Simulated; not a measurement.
**Sr2Tm: a trial structure relaxed**

Aim: relax a trial structure of Sr2Tm and see where it ends.

Program: an electronic-structure code. Level of theory: DFT PBE, scalar-relativistic, plane waves, PAW; 4f electrons in the core of a trivalent norm-conserving potential. These are calculated values, not measurements.

1 further run of the same task is left out (it didn't finish).

## (1) The structure to begin with

The structure is hexagonal, space group P6/mmm (No. 191). Conventional cell: a = 4.201 Å, b = 4.201 Å, c = 4.799 Å, α = 90.00°, β = 90.00°, γ = 120.00°. Around Sr (site symmetry -6m2) lie 3 Sr at 2.43 Å. Tm (site symmetry 6/mmm) is surrounded by 12 Sr at 3.41 Å.

Coordinates:

```xyz
3
Lattice="4.2011 0.0000 0.0000 -2.1005 3.6383 0.0000 0.0000 0.0000 4.7992" Properties=species:S:1:pos:R:3 pbc="T T T"
Sr    0.0000    2.4255    2.3996
Sr    2.1005    1.2128    2.3996
Tm    0.0000    0.0000    0.0000
```

The cell is invented: species swapped into a database cell of LuB2 (P6/mmm, No. 191), with Tm on the Lu sites and Sr on the B sites. Its size is a rough estimate.

## (2) A first look at the guess

Contents of input.yaml:

```yaml
crystal:
  lattice:
    - [4.20109774, 0.0, 0.0]
    - [-2.10054887, 3.63825737, 0.0]
    - [0.0, 0.0, 4.79923777]
  atoms:
    - { symbol: Sr, position: [0.33333333, 0.66666667, 0.5] }
    - { symbol: Sr, position: [0.66666667, 0.33333333, 0.5] }
    - { symbol: Tm, position: [0.0, 0.0, 0.0] }
basis:
  ecutwfc: 690
kpoints:
  mp_grid: { grid: [6, 6, 4] }
hamiltonian:
  xc: pbe
  pseudopotentials:
    kind: paw
    paw: { Tm: "pseudopotentials/pbe/nc/lanthanide_3plus/Tm.nc.paw" }
scf:
  occupations: { method: gaussian, width: 0.1 }
  lower_state_search: "off"
output:
  forces: true
  stress: true
  eigenvalues: true
```

The run is started by

```sh
$ dft run input.yaml --threads 1 --pin off --max-ram 2560MiB --backend cpu --events-out ev --progress --plain --runs-dir out
```

What it wrote, shortened:

```text
Warning: RAYON_NUM_THREADS=1 ignored (pool sized by the plan → 1); use --threads N
Tm: read from a norm-conserving record beside PAW files; such a site has no one-centre terms, and under a hybrid no exact exchange with its core (scaled_semilocal), whatever hamiltonian.pseudopotentials.frozen_core_exchange says
[...]
Pseudopotentials: kind: paw
Pseudopotential: Sr, paw, valence charge 10, recommended cutoff 420 eV (normal), Sr.paw
Pseudopotential: Tm, nc, valence charge 11, recommended cutoff 680.284656 eV (normal), <dir>
Functional definition: PBE
[...]
Crystal: 3 atoms, lattice volume = 73.355 Å³
Basis set: ecut = 690 eV, 3003 PW (Γ), exchange–correlation on 72×72×90 points (8 copies of the dense FFT grid, shifted against one another)
Bands: 20, of which v1, the nominal top of the filled ones, is band 16 counted from 1 (15 counted from 0)
Symmetry: 24 space group operations
Space group: P6/mmm (ITA 191), of the structure as read, at distance tolerance 4.2e-5 Å
k-points: 21 of 144
[...]
SCF iter   1: F=—  HF=-8330.834368 eV  |F-HF|=—  |Δ(HF+E_count)|=         —  Δρ=5.09e-2  dr2=6.66e0  ethr=3.10e-3  ⟨swp⟩=10.2  Hψ=2927  notcnv=0
[...]
SCF iter   8: F=-8329.053785 eV  HF=-8329.053785 eV  |F-HF|=9.33e-10  |Δ(HF+E_count)|=   6.91e-8  Δρ=3.16e-6  dr2=7.25e-9  ethr=3.23e-10  ⟨swp⟩=9.0  Hψ=2297  notcnv=0
[...]
SCF converged after 8 iterations
Free energy (F): -8329.053785 eV
[...]
E sigma→0 (E₀):  -8329.039993 eV
Entropy (-TS):   -0.027585 eV (-9.195 meV/atom)
Fermi energy:    12.621538 eV
[...]
--- Forces (eV/Å), atoms counted from 1 ---
  atom   1  Sr    -0.00000000     0.00000000     0.00000000
  atom   2  Sr     0.00000000     0.00000000     0.00000000
  atom   3  Tm     0.00000000    -0.00000000     0.00000000
[...]
--- Stress (GPa, compression-positive) ---
       39.062212       0.000000       0.000000
        0.000000      39.062212       0.000000
        0.000000       0.000000      11.196833
  P = ⅓ Tr σ = 29.7738 GPa (297.738 kbar)
--- Band table (eV; the first three rows and the last of 21) ---
  k-point 0: bands = ["-39.9817", "-24.1712", "-21.6097", "-12.9078", "-12.7655", "-12.7655", "-7.6114", "-7.6114", "-5.7419", "-3.7107", "-3.2931", "-3.2931", "8.1546", "10.8585", "14.2185", "14.2185", "14.2195", "14.2195", "14.3703", "14.3703"]
[...]
```

Run time: 7.9 s. Hardware: 1 thread of Intel Xeon at 2.50GHz (Skylake/Cascade Lake), shared host; peak memory 0.37 GiB.

Read-out: pressure 29.8 GPa, largest force 0.00 eV/Å, gap on this mesh none (metal). A guess like this is first relaxed loosely on the coarse mesh.

## (3) Coarse relaxation

Edit input.yaml of step 2 so:

```diff
@@ -25 +25,6 @@
   eigenvalues: true
+relax:
+  adjacent_minimum: "off"
+  f_tol: 0.04
+  max_steps: 70
+  cell: { stress_tol: 0.4 }
```

The run is started by

```sh
$ dft run input.yaml --threads 1 --pin off --max-ram 2560MiB --backend cpu --events-out ev --progress --plain --runs-dir out
```

What it wrote:

```text
Warning: RAYON_NUM_THREADS=1 ignored (pool sized by the plan → 1); use --threads N
Tm: read from a norm-conserving record beside PAW files; such a site has no one-centre terms, and under a hybrid no exact exchange with its core (scaled_semilocal), whatever hamiltonian.pseudopotentials.frozen_core_exchange says
Engine: dft, x86_64-unknown-linux-gnu
[... 4 set-up lines as earlier in the session ...]
  parameter kappa = 0.804
  parameter beta = 0.06672455060314922
  exchange = pbe_x(kappa = kappa, mu = beta*pi^2/3)
  correlation = pbe_c(beta = beta)
Crystal: 3 atoms, lattice volume = 73.355 Å³
Basis set: ecut = 690 eV, 3003 PW (Γ), exchange–correlation on 72×72×90 points (8 copies of the dense FFT grid, shifted against one another)
Bands: 20, of which v1, the nominal top of the filled ones, is band 16 counted from 1 (15 counted from 0)
[... 2 set-up lines as earlier in the session ...]
k-points: 21 of 144
Non-local potential: Sr, projectors of the file, l = 0: 3, l = 1: 2, l = 2: 2
Non-local potential: Tm, projectors of the file, l = 0: 2, l = 1: 2, l = 2: 2, l = 3: 1
PAW form: soft (Blöchl's): semilocal exchange-correlation on the pseudo side does not see the compensation charge
PAW one-centre angular grid: Sr, 110 points (default); XC on 64 Gauss nodes
Initial density: superposition of atomic densities (chi_scale 0.1, normalization cell, long waves kept (reshape's long-wave potential 0.00 eV rms))
Initial wavefunctions: pseudopotential atomic-orbital guess
Functional: x = pbe(κ = 0.804, μ = 0.2195149727645171), c = pbe(β = 0.06672455060314922)
SCF iter   1: F=—  HF=-8330.834368 eV  |F-HF|=—  |Δ(HF+E_count)|=         —  Δρ=5.09e-2  dr2=6.66e0  ethr=3.10e-3  ⟨swp⟩=10.2  Hψ=2927  notcnv=0
preconditioner: auto → Kerker (q_TF=auto, 2.363 Å⁻¹)  [metal: Δε(μ)=0.009 eV  Ē_g=2.698 eV  σ=0.100 eV  W_gap=0.05  n_scr=20 (ndim 8)  ℏωp=11.5 eV  f_vac=0.000  D(μ)=7.29/eV (n_scr^D=84)]
SCF iter   2: F=—  HF=-8329.644927 eV  |F-HF|=—  |Δ(HF+E_count)|=    1.19e0  Δρ=2.81e-2  dr2=2.09e0  ethr=3.10e-3  ⟨swp⟩=3.0  Hψ=801  notcnv=0  defer=4
SCF iter   3: F=—  HF=-8329.066797 eV  |F-HF|=—  |Δ(HF+E_count)|=   5.78e-1  Δρ=4.93e-3  dr2=5.09e-2  ethr=3.10e-3  ⟨swp⟩=3.8  Hψ=779  notcnv=0  defer=4
SCF iter   4: F=—  HF=-8329.054755 eV  |F-HF|=—  |Δ(HF+E_count)|=   1.20e-2  Δρ=1.75e-3  dr2=3.79e-3  ethr=1.64e-4  ⟨swp⟩=2.2  Hψ=662  notcnv=0  defer=2
SCF iter   5: F=—  HF=-8329.053873 eV  |F-HF|=—  |Δ(HF+E_count)|=   8.83e-4  Δρ=4.31e-4  dr2=3.17e-4  ethr=1.22e-5  ⟨swp⟩=2.4  Hψ=564  notcnv=0  defer=2
SCF iter   6: F=—  HF=-8329.053798 eV  |F-HF|=—  |Δ(HF+E_count)|=   7.44e-5  Δρ=8.98e-5  dr2=1.13e-5  ethr=1.02e-6  ⟨swp⟩=2.8  Hψ=644  notcnv=0  defer=2
SCF iter   7: F=—  HF=-8329.053785 eV  |F-HF|=—  |Δ(HF+E_count)|=   1.30e-5  Δρ=1.69e-5  dr2=1.95e-7  ethr=3.63e-8  ⟨swp⟩=2.0  Hψ=632  notcnv=0  defer=2
SCF iter   8: F=-8329.053785 eV  HF=-8329.053785 eV  |F-HF|=9.26e-10  |Δ(HF+E_count)|=   6.95e-8  Δρ=3.16e-6  dr2=7.26e-9  ethr=3.23e-10  ⟨swp⟩=8.9  Hψ=2298  notcnv=0
SCF 1 converged in 8 iterations: F = -8329.053785 eV  dr2 = 7.26e-9
relax step   1: F+E_penalty+E_count = -8329.05378532 eV  Δ(F+E_penalty+E_count) = +0.000e0 eV  max|allowed force component| = 7.401e-17 eV/Å  Δτ_max = 0.0000 Å  P = +29.774 GPa  Ω = 73.355 Å³  (8 SCF iters, dr2 threshold 1.00e-7 eV, accepted)
Crystal: 3 atoms, lattice volume = 81.821 Å³
Basis set: ecut = 690 eV, 3357 PW (Γ), exchange–correlation on 72×72×90 points (8 copies of the dense FFT grid, shifted against one another)
Initial density: handed on by an earlier stage of this run
Initial wavefunctions: those handed on with the density
iter 1 solved again at ethr=7.72e-4 eV; its pass at ethr=3.10e-3 eV (dr2=2.39e-1 eV) is discarded
SCF iter   1: F=—  HF=-8330.605527 eV  |F-HF|=—  |Δ(HF+E_count)|=         —  Δρ=9.37e-3  dr2=2.41e-1  ethr=7.72e-4  ⟨swp⟩=1.0  Hψ=2932  notcnv=0
preconditioner: auto → Kerker (q_TF=auto, 2.321 Å⁻¹)  [metal: Δε(μ)=0.037 eV  Ē_g=2.522 eV  σ=0.100 eV  W_gap=0.20  n_scr=20 (ndim 8)  ℏωp=10.9 eV  f_vac=0.000  D(μ)=5.32/eV (n_scr^D=58)]
SCF iter   2: F=—  HF=-8330.563782 eV  |F-HF|=—  |Δ(HF+E_count)|=   4.17e-2  Δρ=5.40e-3  dr2=8.38e-2  ethr=7.72e-4  ⟨swp⟩=1.9  Hψ=458  notcnv=0
SCF iter   3: F=—  HF=-8330.541474 eV  |F-HF|=—  |Δ(HF+E_count)|=   2.23e-2  Δρ=9.47e-4  dr2=2.32e-3  ethr=2.70e-4  ⟨swp⟩=2.5  Hψ=570  notcnv=0
SCF iter   4: F=—  HF=-8330.541010 eV  |F-HF|=—  |Δ(HF+E_count)|=   4.64e-4  Δρ=2.96e-4  dr2=1.13e-4  ethr=7.48e-6  ⟨swp⟩=3.0  Hψ=733  notcnv=0
SCF iter   5: F=—  HF=-8330.540962 eV  |F-HF|=—  |Δ(HF+E_count)|=   4.79e-5  Δρ=6.52e-5  dr2=5.26e-6  ethr=3.63e-7  ⟨swp⟩=2.8  Hψ=700  notcnv=0
SCF iter   6: F=—  HF=-8330.540961 eV  |F-HF|=—  |Δ(HF+E_count)|=   9.98e-7  Δρ=1.61e-5  dr2=3.16e-7  ethr=1.70e-8  ⟨swp⟩=2.5  Hψ=655  notcnv=0
SCF iter   7: F=-8330.540961 eV  HF=-8330.540961 eV  |F-HF|=4.02e-9  |Δ(HF+E_count)|=   4.13e-8  Δρ=3.00e-6  dr2=1.08e-8  ethr=9.68e-10  ⟨swp⟩=7.8  Hψ=2065  notcnv=0
SCF 2 converged in 7 iterations: F = -8330.540961 eV  dr2 = 1.08e-8
relax step   2: F+E_penalty+E_count = -8330.54096099 eV  Δ(F+E_penalty+E_count) = -1.487e0 eV  max|allowed force component| = 3.084e-17 eV/Å  Δτ_max = 0.0000 Å  P = +18.430 GPa  Ω = 81.821 Å³  energy of the carried Pulay correction = -6.729e-3 eV  (7 SCF iters, dr2 threshold 3.00e-7 eV, accepted)
Crystal: 3 atoms, lattice volume = 90.222 Å³
Basis set: ecut = 690 eV, 3705 PW (Γ), exchange–correlation on 72×72×90 points (8 copies of the dense FFT grid, shifted against one another)
iter 1 solved again at ethr=5.31e-4 eV; its pass at ethr=3.10e-3 eV (dr2=1.65e-1 eV) is discarded
SCF iter   1: F=—  HF=-8331.595021 eV  |F-HF|=—  |Δ(HF+E_count)|=         —  Δρ=7.63e-3  dr2=1.66e-1  ethr=5.31e-4  ⟨swp⟩=1.1  Hψ=2932  notcnv=0
preconditioner: auto → Kerker (q_TF=auto, 2.283 Å⁻¹)  [metal: Δε(μ)=0.018 eV  Ē_g=2.372 eV  σ=0.100 eV  W_gap=0.10  n_scr=20 (ndim 8)  ℏωp=10.3 eV  f_vac=0.000  D(μ)=6.03/eV (n_scr^D=70)]
SCF iter   2: F=—  HF=-8331.566687 eV  |F-HF|=—  |Δ(HF+E_count)|=   2.83e-2  Δρ=4.40e-3  dr2=5.83e-2  ethr=5.31e-4  ⟨swp⟩=1.7  Hψ=441  notcnv=0
SCF iter   3: F=—  HF=-8331.551445 eV  |F-HF|=—  |Δ(HF+E_count)|=   1.52e-2  Δρ=6.80e-4  dr2=1.20e-3  ethr=1.88e-4  ⟨swp⟩=2.3  Hψ=540  notcnv=0
SCF iter   4: F=—  HF=-8331.551269 eV  |F-HF|=—  |Δ(HF+E_count)|=   1.76e-4  Δρ=1.95e-4  dr2=4.80e-5  ethr=3.87e-6  ⟨swp⟩=3.1  Hψ=716  notcnv=0
SCF iter   5: F=—  HF=-8331.551239 eV  |F-HF|=—  |Δ(HF+E_count)|=   3.00e-5  Δρ=4.37e-5  dr2=2.34e-6  ethr=1.55e-7  ⟨swp⟩=2.2  Hψ=612  notcnv=0
SCF iter   6: F=-8331.551238 eV  HF=-8331.551239 eV  |F-HF|=6.46e-8  |Δ(HF+E_count)|=   3.66e-7  Δρ=1.23e-5  dr2=1.89e-7  ethr=9.68e-10  ⟨swp⟩=9.0  Hψ=2345  notcnv=0
SCF 3 converged in 6 iterations: F = -8331.551238 eV  dr2 = 1.89e-7
relax step   3: F+E_penalty+E_count = -8331.55123845 eV  Δ(F+E_penalty+E_count) = -1.010e0 eV  max|allowed force component| = 1.542e-17 eV/Å  Δτ_max = 0.0000 Å  P = +11.551 GPa  Ω = 90.222 Å³  energy of the carried Pulay correction = -1.272e-2 eV  (6 SCF iters, dr2 threshold 3.00e-7 eV, accepted)
[... from here on, the SCF cycles and remarks between the steps are left out ...]
relax step   4: F+E_penalty+E_count = -8332.29981509 eV  Δ(F+E_penalty+E_count) = -7.486e-1 eV  max|allowed force component| = 1.203e-16 eV/Å  Δτ_max = 0.0000 Å  P = +7.909 GPa  Ω = 97.772 Å³  energy of the carried Pulay correction = -1.759e-2 eV  (6 SCF iters, dr2 threshold 3.00e-7 eV, accepted)
relax step   5: F+E_penalty+E_count = -8332.92870559 eV  Δ(F+E_penalty+E_count) = -6.289e-1 eV  max|allowed force component| = 3.701e-17 eV/Å  Δτ_max = 0.0000 Å  P = +5.184 GPa  Ω = 104.242 Å³  energy of the carried Pulay correction = -2.143e-2 eV  (6 SCF iters, dr2 threshold 3.00e-7 eV, accepted)
relax step   6: F+E_penalty+E_count = -8333.47554012 eV  Δ(F+E_penalty+E_count) = -5.468e-1 eV  max|allowed force component| = 7.401e-17 eV/Å  Δτ_max = 0.0000 Å  P = +3.248 GPa  Ω = 108.801 Å³  energy of the carried Pulay correction = -2.396e-2 eV  (6 SCF iters, dr2 threshold 3.00e-7 eV, accepted)
relax step   7: F+E_penalty+E_count = -8333.93316407 eV  Δ(F+E_penalty+E_count) = -4.576e-1 eV  max|allowed force component| = 2.220e-16 eV/Å  Δτ_max = 0.0000 Å  P = +1.985 GPa  Ω = 110.978 Å³  energy of the carried Pulay correction = -2.510e-2 eV  (6 SCF iters, dr2 threshold 3.00e-7 eV, accepted)
relax step   8: F+E_penalty+E_count = -8334.22848525 eV  Δ(F+E_penalty+E_count) = -2.953e-1 eV  max|allowed force component| = 3.331e-16 eV/Å  Δτ_max = 0.0000 Å  P = +1.468 GPa  Ω = 111.101 Å³  energy of the carried Pulay correction = -2.513e-2 eV  (5 SCF iters, dr2 threshold 3.00e-7 eV, accepted)
relax step   9: F+E_penalty+E_count = -8334.39898346 eV  Δ(F+E_penalty+E_count) = -1.705e-1 eV  max|allowed force component| = 1.604e-16 eV/Å  Δτ_max = 0.0000 Å  P = +1.164 GPa  Ω = 110.951 Å³  energy of the carried Pulay correction = -2.501e-2 eV  (5 SCF iters, dr2 threshold 3.00e-7 eV, accepted)
relax step  10: F+E_penalty+E_count = -8334.44907978 eV  Δ(F+E_penalty+E_count) = -5.010e-2 eV  max|allowed force component| = 7.401e-17 eV/Å  Δτ_max = 0.0000 Å  P = +0.454 GPa  Ω = 112.355 Å³  energy of the carried Pulay correction = -2.572e-2 eV  (6 SCF iters, dr2 threshold 3.00e-7 eV, accepted)
relax step  11: F+E_penalty+E_count = -8334.45160606 eV  Δ(F+E_penalty+E_count) = -2.526e-3 eV  max|allowed force component| = 3.146e-16 eV/Å  Δτ_max = 0.0000 Å  P = -0.051 GPa  Ω = 113.662 Å³  energy of the carried Pulay correction = -2.640e-2 eV  (5 SCF iters, dr2 threshold 3.00e-7 eV, accepted)
relax step  12: F+E_penalty+E_count = -8335.22554001 eV  Δ(F+E_penalty+E_count) = -7.739e-1 eV  max|allowed force component| = 3.331e-16 eV/Å  Δτ_max = 0.0000 Å  P = +2.839 GPa  Ω = 113.662 Å³  stress off target by 3.96e0 GPa  SCF on the basis re-selected at this cell (its energy is not comparable with the rows above)  (7 SCF iters)
relax step  13: F+E_penalty+E_count = -8335.35271408 eV  Δ(F+E_penalty+E_count) = -1.272e-1 eV  max|allowed force component| = 5.551e-17 eV/Å  Δτ_max = 0.0000 Å  P = +1.156 GPa  Ω = 120.754 Å³  energy of the carried Pulay correction = -4.857e-3 eV  (5 SCF iters, dr2 threshold 3.00e-7 eV, accepted)
relax step  14: F+E_penalty+E_count = -8335.37335537 eV  Δ(F+E_penalty+E_count) = -2.064e-2 eV  max|allowed force component| = 3.701e-17 eV/Å  Δτ_max = 0.0000 Å  P = -0.260 GPa  Ω = 128.754 Å³  energy of the carried Pulay correction = -1.346e-2 eV  (6 SCF iters, dr2 threshold 3.00e-7 eV, accepted)
Basis set: ecut = 690 eV, 5313 PW (Γ), exchange–correlation on 120×120×64 points (8 copies of the dense FFT grid, shifted against one another)
iter 1 solved again at ethr=1.54e-7 eV; its pass at ethr=3.10e-3 eV (dr2=4.78e-5 eV) is discarded
SCF iter   1: F=—  HF=-8335.390177 eV  |F-HF|=—  |Δ(HF+E_count)|=         —  Δρ=4.89e-4  dr2=2.02e-5  ethr=1.54e-7  ⟨swp⟩=4.0  Hψ=3986  notcnv=0
preconditioner: auto → Kerker (q_TF=auto, 2.152 Å⁻¹)  [metal: Δε(μ)=0.025 eV  Ē_g=2.156 eV  σ=0.100 eV  W_gap=0.14  n_scr=26 (ndim 8)  ℏωp=8.7 eV  f_vac=0.000  D(μ)=7.05/eV (n_scr^D=68)]
SCF iter   2: F=—  HF=-8335.390229 eV  |F-HF|=—  |Δ(HF+E_count)|=   5.20e-5  Δρ=2.53e-4  dr2=5.38e-6  ethr=6.53e-8  ⟨swp⟩=2.0  Hψ=476  notcnv=0
SCF iter   3: F=—  HF=-8335.390253 eV  |F-HF|=—  |Δ(HF+E_count)|=   2.42e-5  Δρ=3.68e-6  dr2=1.75e-8  ethr=1.73e-8  ⟨swp⟩=2.0  Hψ=738  notcnv=0
SCF iter   4: F=—  HF=-8335.390410 eV  |F-HF|=—  |Δ(HF+E_count)|=   1.57e-4  Δρ=9.60e-7  dr2=2.39e-9  ethr=6.19e-12  ⟨swp⟩=7.1  Hψ=1919  notcnv=0
SCF iter   5: F=-8335.390410 eV  HF=-8335.390410 eV  |F-HF|=5.46e-12  |Δ(HF+E_count)|=  4.98e-10  Δρ=1.89e-7  dr2=5.48e-11  ethr=6.19e-12  ⟨swp⟩=4.7  Hψ=1411  notcnv=0
SCF 15 converged in 5 iterations: F = -8335.390410 eV  dr2 = 5.48e-11
relax step  15: F+E_penalty+E_count = -8335.39040980 eV  Δ(F+E_penalty+E_count) = -1.705e-2 eV  max|allowed force component| = 3.701e-17 eV/Å  Δτ_max = 0.0000 Å  P = -0.200 GPa  Ω = 128.754 Å³  stress off target by 2.57e-1 GPa  SCF on the basis re-selected at this cell (its energy is not comparable with the rows above)  (5 SCF iters)
basis re-selected at this cell: Δ(F+E_penalty+E_count) = -1.705e-2 eV, ΔP = +0.059 GPa vs the last step (what re-selecting the basis moved, of the pressure what is left beyond the Pulay correction that the steps carried, after the strain that the cell walked since its last selection, with what the two solves' SCF thresholds leave and, on support functions, any second-order correction that the steps lacked; it is no measure of the basis error at this ecutwfc). The dense FFT grid was sized anew with the basis: this SCF ran on 60×60×32 points, the steps before it on 54×54×32, so part of this shift can come from that change (see relax.cell in the input reference). This SCF's stress stands 2.57e-1 GPa from its target on what of the cell is left free (relax.cell.stress_tol is 4.00e-1 GPa) and its largest allowed force component is 3.70e-17 eV/Å (relax.f_tol is 4.00e-2 eV/Å): within both
SCF converged after 5 iterations
Free energy (F): -8335.390410 eV
Harris-Foulkes:  -8335.390410 eV  (|F-HF|=5.46e-12)
Internal energy: -8335.355182 eV  (E = F + TS)
E sigma→0 (E₀):  -8335.372796 eV
Entropy (-TS):   -0.035228 eV (-11.743 meV/atom)
Fermi energy:    6.763021 eV
--- Per-component energies (eV) ---
  E_band       = -424.432059
  E_kinetic    = 793.852077
  E_local      = -2136.981251  (includes V_loc(G=0)·N_el)
  E_nonlocal   = 387.521718
  E_hartree    = 570.434049
  E_xc         = -658.842134
  E_vxc        = -528.436810  (∫ρ·V_xc dr)
  E_paw        = -5389.408947  (= ΣΔE_a)
  E_vpaw       = -81.255997  (= ΣTr[D̂ρ^β])
  E_aug_tail   = -0.000000  (compensation charges beyond the density's cutoff)
  E_ewald      = -1901.930693
  E_smearing   = -0.035228  (= −TS)
  E_closure    = -0.000000  (closes the sum)
  Σ components = -8335.390410   (vs F -8335.390410, Δ=0.00e0)
--- Forces (eV/Å), atoms counted from 1 ---
  atom   1  Sr    -0.00000000     0.00000000     0.00000000
  atom   2  Sr    -0.00000000    -0.00000000     0.00000000
  atom   3  Tm    -0.00000000     0.00000000     0.00000000
  max |Σ_I F_I| component: 5.55e-17 eV/Å
--- Stress (GPa, compression-positive) ---
       -0.257075      -0.000000       0.000000
       -0.000000      -0.257075       0.000000
        0.000000       0.000000      -0.087012
  P = ⅓ Tr σ = -0.2004 GPa (-2.004 kbar)
--- Band table (eV; the first three rows and the last of 21) ---
  k-point 0: bands = ["-46.8864", "-29.2400", "-29.1897", "-19.6123", "-19.6123", "-19.5052", "-11.3983", "-11.3983", "-11.1038", "-11.1038", "-11.0747", "-11.0141", "2.4704", "6.0847", "6.8686", "6.8686", "6.9658", "6.9658", "7.6897", "8.6673"]
  k-point 1: bands = ["-46.8836", "-29.2243", "-29.1746", "-19.6043", "-19.6043", "-19.5847", "-11.3700", "-11.3700", "-11.2947", "-11.2155", "-11.0831", "-11.0831", "3.3814", "6.7146", "6.7146", "6.7503", "6.7503", "6.9638", "9.0909", "9.0909"]
  k-point 2: bands = ["-46.8809", "-29.2084", "-29.1595", "-19.6629", "-19.5965", "-19.5965", "-11.5039", "-11.4082", "-11.3414", "-11.3414", "-11.0623", "-11.0623", "5.5534", "5.5622", "6.4715", "6.4715", "6.5335", "6.5335", "8.5549", "8.5549"]
  k-point 20: bands = ["-46.8809", "-29.1840", "-29.1840", "-19.6630", "-19.5966", "-19.5966", "-11.4555", "-11.4555", "-11.3777", "-11.2039", "-11.2039", "-11.0234", "5.3914", "6.3458", "6.3458", "6.8381", "6.8381", "6.9323", "8.3094", "8.3094"]
--- Relaxed structure (13 steps of the walk, 13 accepted, 2 SCFs on fresh bases) ---
  F+E_penalty+E_count = -8335.39040980 eV   max|allowed force component| = 3.701e-17 eV/Å   (the final SCF, on the basis selected at the relaxed cell)
  cell:  # Å, volume = 128.7538 Å³
    - [6.3494702067106195, 0.0, 0.0]
    - [-3.1747351033553097, 5.498802499583827, 0.0]
    - [0.0, 0.0, 3.687690515726851]
  atoms:
    - { symbol: Sr, position: [0.3333333333333333, 0.6666666666666666, 0.5] }
    - { symbol: Sr, position: [0.6666666666666666, 0.3333333333333333, 0.5] }
    - { symbol: Tm, position: [-6.15551710877406e-35, -9.940571175769214e-34, 0.0] }
```

It took 2.4 min on 1 thread of Intel Xeon at 2.50GHz (Skylake/Cascade Lake), shared host; peak memory 0.48 GiB.

The steps of the relaxation:

```csv
step,E - E(step 1) (eV/cell),largest force component (eV/Å),pressure (GPa),volume (Å³)
1,0.0000,0.0000,29.77,73.35
2,-1.4872,0.0000,18.43,81.82
3,-2.4975,0.0000,11.55,90.22
4,-3.2460,0.0000,7.91,97.77
5,-3.8749,0.0000,5.18,104.24
6,-4.4218,0.0000,3.25,108.80
7,-4.8794,0.0000,1.98,110.98
8,-5.1747,0.0000,1.47,111.10
9,-5.3452,0.0000,1.16,110.95
10,-5.3953,0.0000,0.45,112.35
11,-5.3978,0.0000,-0.05,113.66
12,-6.1718,0.0000,2.84,113.66
13,-6.2989,0.0000,1.16,120.75
14,-6.3196,0.0000,-0.26,128.75
15,-6.3366,0.0000,-0.20,128.75
```

Step 1 is the start. Steps 12, 15 each repeat the geometry before them on a plane-wave basis chosen anew, so the energy can jump there without any move.

|  | before | after | change |
| --- | --- | --- | --- |
| a (Å) | 4.201 | 6.349 | +51.1 % |
| b (Å) | 4.201 | 6.349 | +51.1 % |
| c (Å) | 4.799 | 3.688 | -23.2 % |
| volume (Å³/atom) | 24.45 | 42.92 | +75.5 % |
| shortest distance (Å) | 2.426 | 3.666 | +51.1 % |
| space group (0.01 Å) | P6/mmm | P6/mmm | same |

Forces and stress were held to the start's 24 operations: a distortion of lower symmetry was not tested.

[end of part 1 of 2]
